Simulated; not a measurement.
# NaAlO3: from a guess to a relaxed structure

Where does this trial cell of NaAlO3 go when cell and atoms are let free?

Program: an electronic-structure code. Level of theory: DFT PBE, scalar-relativistic, plane waves, PAW. These are calculated values, not measurements.

1 further run of the same task is left out (it didn't finish).

## (1) The starting structure

It takes space group Immm (No. 71, orthorhombic). Conventional cell: a = 3.515 Å, b = 5.598 Å, c = 7.059 Å, α = 90.00°, β = 90.00°, γ = 90.00°. Na (site symmetry mmm) is surrounded by 2 O at 1.53 Å. Al (site symmetry mmm) has 2 O at 1.76 Å as nearest neighbours. O (site symmetry mm2) has 1 Na at 1.53 Å as nearest neighbours. O (site symmetry mmm) has 2 Al at 1.76 Å as nearest neighbours.

As a file:

```
Na Al O
1.0
    -1.75739    2.79876    3.52955
     1.75739   -2.79876    3.52955
     1.75739    2.79876   -3.52955
Na Al O
1 1 3
Direct
  0.00000 0.00000 0.00000
  0.50000 0.00000 0.50000
  0.21634 0.21634 0.00000
  0.78366 0.78366 0.00000
  0.50000 0.50000 0.00000
```

A structure generator made this guess: random cell by space group and Wyckoff sites (Immm, No. 71). Lengths come from tabulated atomic sizes and are only a guess.

## (2) Probe: one point on a coarse mesh

The input, input.yaml:

```yaml
crystal:
  lattice:
    - [-1.75738887, 2.79876057, 3.52955295]
    - [1.75738887, -2.79876057, 3.52955295]
    - [1.75738887, 2.79876057, -3.52955295]
  atoms:
    - { symbol: Na, position: [0.0, 0.0, 0.0] }
    - { symbol: Al, position: [0.5, 0.0, 0.5] }
    - { symbol: O, position: [0.2163407, 0.2163407, 0.0] }
    - { symbol: O, position: [0.7836593, 0.7836593, 0.0] }
    - { symbol: O, position: [0.5, 0.5, 0.0] }
basis:
  ecutwfc: 420
kpoints:
  mp_grid: { grid: [6, 6, 6] }
hamiltonian:
  xc: pbe
scf:
  occupations: { method: gaussian, width: 0.1 }
  lower_state_search: "off"
output:
  forces: true
  stress: true
  eigenvalues: true
```

Started as:

```
> dft run input.yaml --threads 1 --pin off --max-ram 2560MiB --backend cpu --events-out ev --progress --plain --runs-dir out
```

Standard output, cut to the lines that bear on the results:

```text
[...]
SCF converged after 9 iterations
Free energy (F): -3715.174707 eV
[...]
E sigma→0 (E₀):  -3715.172322 eV
Entropy (-TS):   -0.004770 eV (-0.954 meV/atom)
Fermi energy:    3.622520 eV
[...]
--- Forces (eV/Å), atoms counted from 1 ---
  atom   1  Na     0.00000000     0.00000000     0.00000000
  atom   2  Al     0.00000000     0.00000000     0.00000000
  atom   3  O      0.00000000     0.00000000    12.90361217
  atom   4  O      0.00000000     0.00000000   -12.90361217
  atom   5  O      0.00000000     0.00000000     0.00000000
[...]
--- Stress (GPa, compression-positive) ---
      -13.368969       0.000000       0.000000
        0.000000       4.692065       0.000000
        0.000000       0.000000      80.875902
  P = ⅓ Tr σ = 24.0663 GPa (240.663 kbar)
--- Band table (eV; the first three rows and the last of 46) ---
  k-point 0: bands = ["-46.9200", "-20.6382", "-18.7343", "-18.5781", "-16.5937", "-12.3523", "-11.2326", "-3.1911", "-1.4415", "-0.9205", "1.2040", "2.1114", "2.1391", "2.8393", "2.8831", "2.9258", "5.4426", "8.5532", "9.4878", "10.5868"]
[...]
```

Wall time 2.1 s (1 thread of Intel Xeon 6975P-C (Granite Rapids), shared host); peak memory 0.39 GiB.

The probe gives pressure 24.1 GPa, largest force 12.90 eV/Å, gap on this mesh none (metal). A guess like this is first relaxed loosely on the coarse mesh.

## (3) Spin check on a coarse mesh

Changes to input.yaml since step 2:

```diff
@@ -8,5 +8,5 @@
     - { symbol: Al, position: [0.5, 0.0, 0.5] }
-    - { symbol: O, position: [0.2163407, 0.2163407, 0.0] }
-    - { symbol: O, position: [0.7836593, 0.7836593, 0.0] }
-    - { symbol: O, position: [0.5, 0.5, 0.0] }
+    - { symbol: O, position: [0.2163407, 0.2163407, 0.0], spin: 1.0 }
+    - { symbol: O, position: [0.7836593, 0.7836593, 0.0], spin: 1.0 }
+    - { symbol: O, position: [0.5, 0.5, 0.0], spin: 1.0 }
 basis:
@@ -24 +24,4 @@
   eigenvalues: true
+  populations: true
+magnetization:
+  spin_polarized: true
```

Started as:

```
> dft run input.yaml --threads 1 --pin off --max-ram 2560MiB --backend cpu --events-out ev --progress --plain --runs-dir out
```

Standard output, cut to the lines that bear on the results:

```text
[...]
SCF converged after 19 iterations
Magnetization: -0.0000 μB (15.0000 up, 15.0000 down)
Absolute magnetization: 0.0000 μB (∫|ρ↑−ρ↓|, with the PAW one-centre terms)
Spin contamination: 0.0000 ħ² per cell (⟨S²⟩ above its minimum at these occupations)
[...]
        0.000000       4.691986       0.000000
        0.000000       0.000000      80.875884
  P = ⅓ Tr σ = 24.0666 GPa (240.666 kbar)
--- Band table (eV; the first three rows and the last of 92) ---
[... band rows left out ...]
[...]
--- Löwdin populations: 5 sites ---
  site symbol       q [e]    m [muB]
     0     Na      8.1281    -0.0000
     1     Al      1.7386     0.0000
     2      O      6.6960    -0.0000
     3      O      6.6960    -0.0000
     4      O      6.5801     0.0000
  spilling = 0.005371 (of n_electrons = 30.000000)
```

Run time: 7.8 s. Hardware: 1 thread of Intel Xeon 6975P-C (Granite Rapids), shared host; peak memory 0.44 GiB.

Site by site:

| atom | Löwdin electrons |
| --- | --- |
| Na1 | 8.13 |
| Al2 | 1.74 |
| O3 | 6.70 |
| O4 | 6.70 |
| O5 | 6.58 |

The Löwdin counts miss 0.16 of the 30 electrons, which the atomic orbitals do not span, so they are no charges.

The same cell is solved with trial moments on O. The largest site moment that stays is 0.00 μB and the cell's total 0.00 μB. The workflow keeps spin only above 0.25 μB on a site, so the next run goes without spin.

(Part 1 of 4 ends here.)
